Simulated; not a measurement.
# Lu2Pt: one candidate of a structure search, part 2 of 2

The task: take a trial cell of Lu2Pt to zero force and stress.

DFT PBE, scalar-relativistic, plane waves, PAW.

## (4) Relaxation on the finer mesh

The end of the coarse run is made exact in the group found at a tolerance of 0.06 Å and reduced to its primitive cell.

File input.yaml:

```yaml
crystal:
  lattice:
    - [0.0, 3.382020188, 3.382020188]
    - [3.382020188, 0.0, 3.382020188]
    - [3.382020188, 3.382020188, 0.0]
  atoms:
    - { symbol: Lu, position: [0.25, 0.25, 0.25] }
    - { symbol: Lu, position: [0.75, 0.75, 0.75] }
    - { symbol: Pt, position: [0.0, 0.0, 0.0] }
basis:
  ecutwfc: 420
kpoints:
  mp_grid: { grid: [12, 12, 12] }
hamiltonian:
  xc: pbe
scf:
  occupations: { method: gaussian, width: 0.1 }
output:
  forces: true
  stress: true
  eigenvalues: true
  write_density: true
  write_potential: true
  elf: true
  volumetric_format: npy
relax:
  adjacent_minimum: "off"
  f_tol: 0.01
  max_steps: 80
  cell: { stress_tol: 0.05 }
```

Started as:

```bash
$ dft run input.yaml --threads 1 --pin off --max-ram 2048MiB --backend cpu --events-out ev --progress --plain --runs-dir out
```

Output (excerpt; [...] marks lines left out):

```text
Warning: RAYON_NUM_THREADS=1 ignored (pool sized by the plan → 1); use --threads N
[...]
Pseudopotentials: kind: paw
Pseudopotential: Lu, paw, valence charge 25, recommended cutoff 420 eV (normal), Lu.paw
Pseudopotential: Pt, paw, valence charge 18, recommended cutoff 420 eV (normal), Pt.paw
Functional definition: PBE
[...]
Crystal: 3 atoms, lattice volume = 77.368 Å³
Basis set: ecut = 420 eV, 1459 PW (Γ), exchange–correlation on 64×64×64 points (8 copies of the dense FFT grid, shifted against one another)
Bands: 41, of which v1, the nominal top of the filled ones, is band 34 counted from 1 (33 counted from 0)
Symmetry: 48 space group operations
Space group: Fm-3m (ITA 225), of the structure as read, at distance tolerance 4.3e-5 Å
k-points: 72 of 1728
[...]
SCF iter   1: F=—  HF=-41990.526371 eV  |F-HF|=—  |Δ(HF+E_count)|=         —  Δρ=3.74e-3  dr2=1.53e-2  ethr=1.77e-3  ⟨swp⟩=5.6  Hψ=13286  notcnv=0
[...]
--- Stress (GPa, compression-positive) ---
       -0.008413      -0.000000       0.000000
        0.000000      -0.008413      -0.000000
        0.000000      -0.000000      -0.008413
  P = ⅓ Tr σ = -0.0084 GPa (-0.084 kbar)
--- Band table (eV; the first three rows and the last of 72) ---
[...]
--- Relaxed structure (3 steps of the walk, 2 accepted, 1 SCFs on fresh bases) ---
  F+E_penalty+E_count = -41990.52338086 eV   max|allowed force component| = 4.472e-17 eV/Å   (the final SCF, on the basis selected at the relaxed cell)
  cell:  # Å, volume = 76.7986 Å³
    - [-1.528611609868677e-34, 3.3737103014345275, 3.3737103014345275]
    - [3.3737103014345275, 2.420301715625405e-34, 3.3737103014345275]
    - [3.3737103014345275, 3.3737103014345275, -2.4203017156254052e-34]
  atoms:
    - { symbol: Lu, position: [0.24999999999999997, 0.24999999999999997, 0.24999999999999997] }
    - { symbol: Lu, position: [0.7499999999999999, 0.7499999999999999, 0.7499999999999999] }
    - { symbol: Pt, position: [-6.302632660367439e-37, -5.7218018073531804e-36, 1.3630987890951532e-35] }
```

It took 34 s on 1 thread of Intel Xeon 6975P-C (Granite Rapids), shared host; peak memory 0.54 GiB.

The steps of the relaxation:

| step | energy from step 1 (eV/cell) | largest force component (eV/Å) | pressure (GPa) | volume (Å³) |
| --- | --- | --- | --- | --- |
| 1 | 0.0000 | 0.0000 | -0.60 | 77.37 |
| 2 | -0.0002 | 0.0000 | 0.66 | 76.18 |
| 3 | -0.0013 | 0.0000 | -0.01 | 76.80 |
| 4 | -0.0011 | 0.0000 | -0.01 | 76.80 |

Step 1 is the start. Step 4 repeats the geometry before it on a plane-wave basis chosen anew for that cell, so its energy need not be comparable with the rows above. Step 2 was tried and not accepted.

Lengths and angles in the start's conventional setting:

|  | before | after | change |
| --- | --- | --- | --- |
| a (Å) | 6.764 | 6.747 | -0.2 % |
| b (Å) | 6.764 | 6.747 | -0.2 % |
| c (Å) | 6.764 | 6.747 | -0.2 % |
| volume (Å³/atom) | 25.79 | 25.60 | -0.7 % |
| shortest distance (Å) | 2.929 | 2.922 | -0.2 % |
| space group (0.01 Å) | Fm-3m | Fm-3m | same |

Forces and stress were held to the start's 48 operations: a distortion of lower symmetry was not tested.

Axes a, b and c in the maps are those of this run's conventional cell (a, b, c = 6.747, 6.747, 6.747 Å).

Density in a lattice plane of the grid's cell (edges 6.75 and 6.75 Å, at 0.250 of the third edge), which holds Lu.

Ten even steps from '0' (0.11 e/Å³) to '9' (39.37 e/Å³):
```
000000000000000000000000
000000000000000000000000
000000100000000000100000
000013531000000013531000
000026962000000026962000
000013531000000013531000
000000100000000000100000
000000000000000000000000
000000000000000000000000
000000000000000000000000
000000000000000000000000
000000000000000000000000
000000100000000000100000
000013531000000013531000
000026962000000026962000
000013531000000013531000
000000100000000000100000
000000000000000000000000
000000000000000000000000
000000000000000000000000
```
Columns run along the first of these edges and rows up along the second, over one cell in 24 and 20 even steps from the bottom left corner. Atoms in the plane (fractional): Lu at (0.25, 0.25), Lu at (0.75, 0.75), Lu at (0.25, 0.75), Lu at (0.75, 0.25).

ELF in the same plane.

Ten even steps from '0' (0.08) to '9' (0.87):
```
544200000244544200000244
431001210013431001210013
310158885101310158885101
100489998400100489998400
000599999500000599999500
100489998400100489998400
310158885101310158885101
431001210013431001210013
544200000244544200000244
555421012455555421012455
544200000244544200000244
431001210013431001210013
310158885101310158885101
100489998400100489998400
000599999500000599999500
100489998400100489998400
310158885101310158885101
431001210013431001210013
544200000244544200000244
555421012455555421012455
```
Columns run along the first of these edges and rows up along the second, over one cell in 24 and 20 even steps from the bottom left corner. Atoms in the plane (fractional): Lu at (0.25, 0.25), Lu at (0.75, 0.75), Lu at (0.25, 0.75), Lu at (0.75, 0.25).

Both are smooth fields of the valence electrons: close to the nuclei they are not physical.

Outside the cores ELF peaks at 0.51 between the atoms, 1.8 Å from Pt.

## (5) Variant: accuracy high, ecutwfc left out

File input.yaml:

```yaml
crystal:
  lattice:
    - [0.0, 3.3737103014, 3.3737103014]
    - [3.3737103014, 0.0, 3.3737103014]
    - [3.3737103014, 3.3737103014, 0.0]
  atoms:
    - { symbol: Lu, position: [0.25, 0.25, 0.25] }
    - { symbol: Lu, position: [0.75, 0.75, 0.75] }
    - { symbol: Pt, position: [0.0, 0.0, 0.0] }
kpoints:
  mp_grid: { grid: [12, 12, 12] }
hamiltonian:
  xc: pbe
scf:
  occupations: { method: gaussian, width: 0.1 }
output:
  forces: true
  eigenvalues: true
  stress: true
accuracy: high
```

Started as:

```bash
$ dft run input.yaml --threads 1 --pin off --max-ram 2048MiB --backend cpu --events-out ev --progress --plain --runs-dir out
```

Output (excerpt; [...] marks lines left out):

```text
Warning: RAYON_NUM_THREADS=1 ignored (pool sized by the plan → 1); use --threads N
[...]
[... 4 set-up lines as earlier in the session ...]
[...]
Crystal: 3 atoms, lattice volume = 76.799 Å³
Basis set: ecut = 420 eV, 1459 PW (Γ), exchange–correlation on 72×72×72 points (8 copies of the dense FFT grid, shifted against one another)
Bands: 41, of which v1, the nominal top of the filled ones, is band 34 counted from 1 (33 counted from 0)
[... 2 set-up lines as earlier in the session ...]
k-points: 72 of 1728
[...]
SCF iter   1: F=—  HF=-41990.527435 eV  |F-HF|=—  |Δ(HF+E_count)|=         —  Δρ=3.82e-3  dr2=1.58e-2  ethr=1.77e-3  ⟨swp⟩=5.6  Hψ=13338  notcnv=0
[...]
SCF iter   9: F=-41990.523381 eV  HF=-41990.523381 eV  |F-HF|=7.28e-12  |Δ(HF+E_count)|=   1.63e-9  Δρ=2.16e-7  dr2=2.53e-11  ethr=1.00e-12  ⟨swp⟩=5.8  Hψ=18611  notcnv=0
[...]
SCF converged after 9 iterations
Free energy (F): -41990.523381 eV
[...]
E sigma→0 (E₀):  -41990.517309 eV
Entropy (-TS):   -0.012143 eV (-4.048 meV/atom)
Fermi energy:    15.004620 eV
[...]
--- Forces (eV/Å), atoms counted from 1 ---
  atom   1  Lu     0.00000000    -0.00000000    -0.00000000
  atom   2  Lu     0.00000000     0.00000000     0.00000000
  atom   3  Pt    -0.00000000    -0.00000000     0.00000000
[...]
--- Stress (GPa, compression-positive) ---
       -0.008412       0.000000       0.000000
        0.000000      -0.008412       0.000000
       -0.000000       0.000000      -0.008412
  P = ⅓ Tr σ = -0.0084 GPa (-0.084 kbar)
--- Band table (eV; the first three rows and the last of 72) ---
[...]
```

It took 8.1 s on 1 thread of Intel Xeon 6975P-C (Granite Rapids), shared host; peak memory 0.52 GiB.

| run | ending | energy change | pressure (GPa) | gap (eV) | force (eV/Å) | cycles | time |
| --- | --- | --- | --- | --- | --- | --- | --- |
| step 4 | converged | 0 | 0.0 | 0.00 | 0.00 | - | 34 s |
| variant | converged | 0.0 meV/atom | 0.0 | 0.00 | 0.00 | 9 | 8.1 s |

The changed input (accuracy level) leaves the energy the same to the digits printed.

## (6) What came out

This closing draws on all 2 parts. Changes of volume or cell count from the first structure of part 1.

| quantity | value |
| --- | --- |
| symmetry at the end (tolerance 0.05 Å) | space group Fm-3m (No. 225) |
| conventional cell | a = 6.747 Å, b = 6.747 Å, c = 6.747 Å, α = 90.00°, β = 90.00°, γ = 90.00° |
| volume | 25.60 Å³/atom |
| energy over the elements | -0.88 eV/atom |
| gap on the mesh | none (metal) |

In words: The space group Fm-3m (No. 225) is kept, and the volume per atom grows by 12.9 % from the first guess. It lies below the elements, which doesn't yet make it stable: competing phases were not computed in this session. No finished test with a distortion of lower symmetry is shown, so the end may be a saddle point. Spin-orbit coupling is left out for Lu, Pt.
